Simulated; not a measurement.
# ZnHg3: energies, forces and stress near the listed structure

A set of self-consistent runs on ZnHg3 under swapped elements, distortions that keep the symmetry, to map its energy surface near the listed cell.

Program: an electronic-structure code. Level of theory: DFT PBEsol, scalar-relativistic, plane waves, PAW. These are calculated values, not measurements.

## Step 1: Starting point

The structure is cubic, space group Pm-3m (No. 221). Conventional cell: a = 4.563 Å, b = 4.563 Å, c = 4.563 Å, α = 90.00°, β = 90.00°, γ = 90.00°. Zn (site symmetry m-3m) is surrounded by 12 Hg at 3.23 Å. Hg (site symmetry 4/mmm) is surrounded by 4 Zn at 3.23 Å and 8 Hg at 3.23 Å.

Structure file:

```
CELL_PARAMETERS angstrom
4.56323 0.00000 0.00000
0.00000 4.56323 0.00000
0.00000 0.00000 4.56323
ATOMIC_POSITIONS crystal
Zn 0.50000 0.50000 0.50000
Hg 0.50000 0.00000 0.00000
Hg 0.00000 0.50000 0.00000
Hg 0.00000 0.00000 0.50000
```

The structure comes from the Materials Project (structure only).

## Step 2: Substitution of an element, cell strained: Zn → Cu, first probe

Against the listed cell: Cu takes all sites of Zn, and lengths are scaled by 1.012 as a first guess of the size; strain xx, yy, zz, yz, xz, xy = -3.2, -3.2, -3.2, +0.0, +0.0, +0.0 %.

Contents of input.yaml:

```yaml
crystal:
  lattice:
    - [4.4692953923, 0.0, 0.0]
    - [0.0, 4.4692953923, 0.0]
    - [0.0, 0.0, 4.4692953923]
  atoms:
    - { symbol: Cu, position: [0.5, 0.5, 0.5] }
    - { symbol: Hg, position: [0.5, 0.0, 0.0] }
    - { symbol: Hg, position: [0.0, 0.5, 0.0] }
    - { symbol: Hg, position: [0.0, 0.0, 0.5] }
basis:
  ecutwfc: 420
kpoints:
  mp_grid: { grid: [4, 4, 4] }
hamiltonian:
  xc: pbesol
scf:
  occupations: { method: gaussian, width: 0.1 }
output:
  forces: true
  stress: true
  eigenvalues: true
```

The run is started by

```
> dft run input.yaml --threads 1 --pin off --max-ram 1331MiB --backend cpu --events-out ev --progress --plain --runs-dir out
```

## Step 3: One element swapped, cell strained: Zn → Cu

input.yaml, as its differences from that of step 2:

```diff
@@ -13,3 +13,3 @@
 kpoints:
-  mp_grid: { grid: [4, 4, 4] }
+  mp_grid: { grid: [10, 10, 10] }
 hamiltonian:
@@ -22 +22,5 @@
   eigenvalues: true
+  write_density: true
+  write_potential: true
+  elf: true
+  volumetric_format: npy
```

## Step 4: A distortion that keeps the symmetry

Contents of input.yaml:

```yaml
crystal:
  lattice:
    - [4.5635047939, 0.0, 0.0]
    - [0.0, 4.5635047939, 0.0]
    - [0.0, 0.0, 4.5635047939]
  atoms:
    - { symbol: Zn, position: [0.5, 0.5, 0.5] }
    - { symbol: Hg, position: [0.5, 0.0, 0.0] }
    - { symbol: Hg, position: [0.0, 0.5, 0.0] }
    - { symbol: Hg, position: [0.0, 0.0, 0.5] }
basis:
  ecutwfc: 420
kpoints:
  mp_grid: { grid: [10, 10, 10] }
hamiltonian:
  xc: pbesol
scf:
  occupations: { method: gaussian, width: 0.1 }
output:
  forces: true
  stress: true
  eigenvalues: true
```

## Step 5: Substitution of an element, cell strained: Zn → V, first probe

Contents of input.yaml:

```yaml
crystal:
  lattice:
    - [4.8500359354, 0.0, 0.0]
    - [0.0, 4.8500359354, 0.0]
    - [0.0, 0.0, 4.8500359354]
  atoms:
    - { symbol: V, position: [0.5, 0.5, 0.5], spin: 2.0 }
    - { symbol: Hg, position: [0.5, 0.0, 0.0] }
    - { symbol: Hg, position: [0.0, 0.5, 0.0] }
    - { symbol: Hg, position: [0.0, 0.0, 0.5] }
basis:
  ecutwfc: 420
kpoints:
  mp_grid: { grid: [4, 4, 4] }
hamiltonian:
  xc: pbesol
scf:
  occupations: { method: gaussian, width: 0.1 }
  lower_state_search: "off"
output:
  forces: true
  stress: true
  eigenvalues: true
  populations: true
magnetization:
  spin_polarized: true
```

## Step 6: Substitution of an element, cell strained: Zn → V

input.yaml, as its differences from that of step 5:

```diff
@@ -6,3 +6,3 @@
   atoms:
-    - { symbol: V, position: [0.5, 0.5, 0.5], spin: 2.0 }
+    - { symbol: V, position: [0.5, 0.5, 0.5], spin: 3.64 }
     - { symbol: Hg, position: [0.5, 0.0, 0.0] }
@@ -13,3 +13,3 @@
 kpoints:
-  mp_grid: { grid: [4, 4, 4] }
+  mp_grid: { grid: [10, 10, 10] }
 hamiltonian:
@@ -18,3 +18,2 @@
   occupations: { method: gaussian, width: 0.1 }
-  lower_state_search: "off"
 output:
```

Q: Predict the outcome of this session. Wanted: for each run, case; energy; pressure; largest force.

The runs gave:

```
step                                               case  energy (meV/atom)  pressure (GPa)  largest force (eV/Å)  gap on the mesh (eV)
   3        one element swapped, cell strained: Zn → Cu                n/a            -7.3                  0.00                  0.00
   4               a distortion that keeps the symmetry               +0.0            -4.0                  0.00                  0.00
   6  substitution of an element, cell strained: Zn → V                n/a            -9.8                  0.00                  0.00
```

Energies are counted from step 4, with the smearing taken to zero. Other atoms or functionals have another zero of energy (n/a). A gap of 0.00 means none on the mesh at this level.

In words: Spin-orbit coupling is left out for Hg.

Run times: 5 timed runs behind this (PBEsol single point; inputs of 4 atoms) needed 4.9 to 75 s of wall time each (median 22 s), on one thread (processor not recorded). The program was a development build.
